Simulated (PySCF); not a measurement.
# UPBE/6-31G(d,p) (spherical functions) run of C2H6NSi (SMILES C/N=C\[SiH2])

What is the vertical ionisation energy of C2H6NSi at UPBE/6-31G** (spherical functions)? 

The calculation is run with PySCF 2.14.0.

### 1 The system as given

The species is C2H6NSi (10 atoms), meant as a doublet with charge 0. As SMILES, `C/N=C\[SiH2]`. The coordinates come from a GFN2-xTB relaxation.

Bond lengths: C1–N2 1.433 Å, N2–C3 1.260 Å, C3–Si4 1.906 Å, C1–H5 1.094 Å, C1–H6 1.090 Å, C1–H7 1.093 Å, C3–H8 1.088 Å, Si4–H9 1.459 Å, Si4–H10 1.459 Å. Some angles: C1–N2–C3 121.4°, N2–C3–Si4 126.8°, N2–C1–H5 111.7°, N2–C1–H6 107.9°, N2–C1–H7 111.4°, N2–C3–H8 113.8°, Si4–C3–H8 119.4°, C3–Si4–H9 112.2°, C3–Si4–H10 112.1°, H5–C1–H6 109.0°.

### 2 The energy at UPBE/6-31G(d,p) (spherical functions)

Contents of job.py:

```python
from pyscf import gto, dft

mol = gto.M(
    atom='''
C     -0.952850     0.728870    -0.676740
N     -1.073990    -0.630350    -0.239180
C     -0.139120    -1.207530     0.377320
Si     1.552800    -0.463030     0.840220
H     -0.757760     1.407510     0.158730
H     -1.891370     1.011790    -1.153050
H     -0.139780     0.845300    -1.398480
H     -0.362560    -2.236250     0.650530
H      1.428720     0.647960     1.777470
H      2.335910    -0.104290    -0.336820
''',
    basis='6-31g**',
    charge=0,
    spin=1,
    max_memory=1860,
    verbose=3,
)

ks = dft.UKS(mol, xc='pbe')
ks.conv_tol = 1e-10
ks.grids.level = 4
ks.kernel()
if not ks.converged:
    ks = ks.newton().run(ks.mo_coeff, ks.mo_occ)

e_tot = ks.e_tot
print('Final energy', e_tot)
```

On the command line:

```bash
$ OMP_NUM_THREADS=1 python job.py
```

Log:

```text
WARN: HOMO -0.17461809435301 >= LUMO -0.174618094353012

converged SCF energy = -423.626770123288  <S^2> = 0.7524853  2S+1 = 2.0024838
Final energy -423.62677012328834
```

Run time: 32 s. Hardware: 1 thread of Arm Neoverse V1, shared host; peak memory 0.47 GiB.

### 3 The singlet cation, same level

Contents of mol.xyz:

```xyz
10
C2H6NSi
C     -0.952850     0.728870    -0.676740
N     -1.073990    -0.630350    -0.239180
C     -0.139120    -1.207530     0.377320
Si     1.552800    -0.463030     0.840220
H     -0.757760     1.407510     0.158730
H     -1.891370     1.011790    -1.153050
H     -0.139780     0.845300    -1.398480
H     -0.362560    -2.236250     0.650530
H      1.428720     0.647960     1.777470
H      2.335910    -0.104290    -0.336820
```

Contents of input.py:

```python
from pyscf import gto, dft

mol = gto.Mole()
mol.atom = 'mol.xyz'
mol.max_memory = 1860
mol.charge = 1
mol.verbose = 3
mol.basis = '6-31g**'
mol.spin = 0
mol.build()

mf = dft.RKS(mol, xc='pbe')
mf.conv_tol = 1e-10
mf.grids.level = 4
mf.kernel()
if not mf.converged:
    mf = mf.newton().run(mf.mo_coeff, mf.mo_occ)

energy = mf.e_tot
print('E = %.10f Eh' % energy)
```

On the command line:

```bash
$ OMP_NUM_THREADS=1 python input.py
```

Log:

```text
converged SCF energy = -423.335861749386
E = -423.3358617494 Eh
```

Run time: 18 s. Hardware: 1 thread of Arm Neoverse V1, shared host; peak memory 0.45 GiB.

### 4 Results

At UPBE/6-31G** (spherical functions):

| quantity | value |
| --- | --- |
| doublet C2H6NSi: total energy | -423.62677 Eh |
| doublet C2H6NSi: dipole moment | 0.96 D |
| doublet C2H6NSi: HOMO energy (highest over α and β) | -4.81 eV |
| doublet C2H6NSi: LUMO energy (lowest over α and β) | -3.18 eV |
| doublet C2H6NSi: ⟨S²⟩ | 0.752 |
| singlet cation: total energy | -423.33586 Eh |
| singlet cation: HOMO energy | -11.60 eV |
| singlet cation: LUMO energy | -10.82 eV |
| singlet cation: HOMO–LUMO gap | 0.79 eV |
| vertical ionisation energy (to the singlet cation) | 7.916 eV |

What this shows: The vertical ionisation energy comes to 7.92 eV (183 kcal/mol). Only the singlet of the ionised species was computed; a triplet could lie lower. Mulliken charges (doublet C2H6NSi) run from -0.27 on C1 to +0.14 on H7.
